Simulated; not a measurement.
# Sr2ZnWO6, relaxed

Aim: in Sr2ZnWO6, a known structure type filled with other elements, at an estimated volume, relax cell and atoms, then read levels, charges and fields where it ends.

Computed, not measured: unnamed code, DFT, r2SCAN, no spin polarisation, plane waves, PAW.

## Step 1: Geometry

The structure is cubic, space group Fm-3m (No. 225). The conventional cell has a = 7.946 Å, b = 7.946 Å, c = 7.946 Å, α = 90.00°, β = 90.00°, γ = 90.00°. W (site symmetry m-3m) is surrounded by 6 O at 1.99 Å. Sr (site symmetry -43m) has 12 O at 2.81 Å as nearest neighbours. O (site symmetry 4mm) is surrounded by 1 W at 1.99 Å and 1 Zn at 1.99 Å and 4 Sr at 2.81 Å. Zn (site symmetry m-3m) is surrounded by 6 O at 1.99 Å.

Structure file:

```
W Sr O Zn
1.0
     0.00000    3.97290    3.97290
     3.97290    0.00000    3.97290
     3.97290    3.97290    0.00000
W Sr O Zn
1 2 6 1
Direct
  0.00000 0.00000 0.00000
  0.25000 0.25000 0.25000
  0.75000 0.75000 0.75000
  0.75000 0.25000 0.25000
  0.25000 0.75000 0.25000
  0.25000 0.75000 0.75000
  0.75000 0.25000 0.75000
  0.25000 0.25000 0.75000
  0.75000 0.75000 0.25000
  0.50000 0.50000 0.50000
```

The first density is read from a saved solution for the starting cell.

## Step 2: The walk to rest

Input file input.yaml:

```yaml
crystal:
  lattice:
    - [0.0, 3.972901, 3.972901]
    - [3.972901, 0.0, 3.972901]
    - [3.972901, 3.972901, 0.0]
  atoms:
    - { symbol: W, position: [0.0, 0.0, 0.0] }
    - { symbol: Sr, position: [0.25, 0.25, 0.25] }
    - { symbol: Sr, position: [0.75, 0.75, 0.75] }
    - { symbol: O, position: [0.75, 0.25, 0.25] }
    - { symbol: O, position: [0.25, 0.75, 0.25] }
    - { symbol: O, position: [0.25, 0.75, 0.75] }
    - { symbol: O, position: [0.75, 0.25, 0.75] }
    - { symbol: O, position: [0.25, 0.25, 0.75] }
    - { symbol: O, position: [0.75, 0.75, 0.25] }
    - { symbol: Zn, position: [0.5, 0.5, 0.5] }
  symmetry: { tolerance: 0.0003 }
kpoints:
  mp_grid: { grid: [6, 6, 6], shift: [0, 0, 0] }
magnetization:
  spin_polarized: false
scf:
  occupations: { method: fermi_dirac }
  lower_state_search: "off"
hamiltonian:
  pseudopotentials: { kind: paw }
  xc: r2scan
basis:
  ecutwfc: 500
  fft_grid_basis: typed
relax:
  max_steps: 40
  cell: { p_target: 0.0 }
  f_tol: 0.03
output:
  forces: true
  stress: true
  eigenvalues: true
  bader: true
  populations: true
  elf: true
  write_potential: true
  volumetric_format: npy
  dos:
    e_range: [-12, 8]
    de: 0.05
    projected: { site_lists: { O: [O], Sr: [Sr], W: [W], Zn: [Zn] } }
  write_density: true
checkpoint:
  read: saved_state
```

The run is started by

```bash
$ dft run input.yaml --threads 2 --pin off --max-ram 3584MiB --backend cpu --events-out ev --progress --plain --runs-dir out
```

Before running it: what results should come out? Wanted: moves; energy gained; largest move; cell; volume; pressure at the end; gap; least direct gap; Bader charges.

**Answer**, as computed:

```
                                      quantity                                                                      value
                                         moves                                                                          3
                                 energy gained                                                              69.9 meV/atom
                                  largest move                                                                 0.07 Å (O)
          space group (0.01 Å), before / after                                                              Fm-3m / Fm-3m
                                          cell  a = 5.618 Å, b = 5.618 Å, c = 5.618 Å, α = 60.00°, β = 60.00°, γ = 60.00°
                                        volume                                                     12.54 Å³/atom (-0.0 %)
                           pressure at the end                                                                  -0.02 GPa
formation energy (elements from separate runs)                                                              -2.70 eV/atom
                                    gap (mesh)                                                          3.28 eV, indirect
                              least direct gap                                                                    3.57 eV
                                 Bader charges                                     W +3.12, Sr +1.66, O -1.31, Zn +1.42 e
```

In words: The volume kept its value, and the largest move of an atom is 0.07 Å apart from the change of the cell; the energy fell by 69.9 meV per atom. The run held to 48 symmetry operations, so a lower structure without them is not ruled out. It is gapped: 3.28 eV, with the least direct gap at 3.57 eV; within 0.7 eV of the edges the states project mainly on O p (87 %) below and W d (60 %) and O p (29 %) above. The run has no spin-orbit coupling, which matters for the gap with elements this heavy. Set against separate runs on the elements (W bcc, Sr fcc, O2 molecule, Zn hcp), it forms at -2.70 eV per atom, which says nothing yet of rival compounds. By Bader's partition W gives up most (+3.12 e) and O takes most (-1.31 e).

The run behind this (10 atoms in its input) took 74 s of wall time on 2 threads of Arm Neoverse V2. The host was shared with other jobs. The program was a development build.
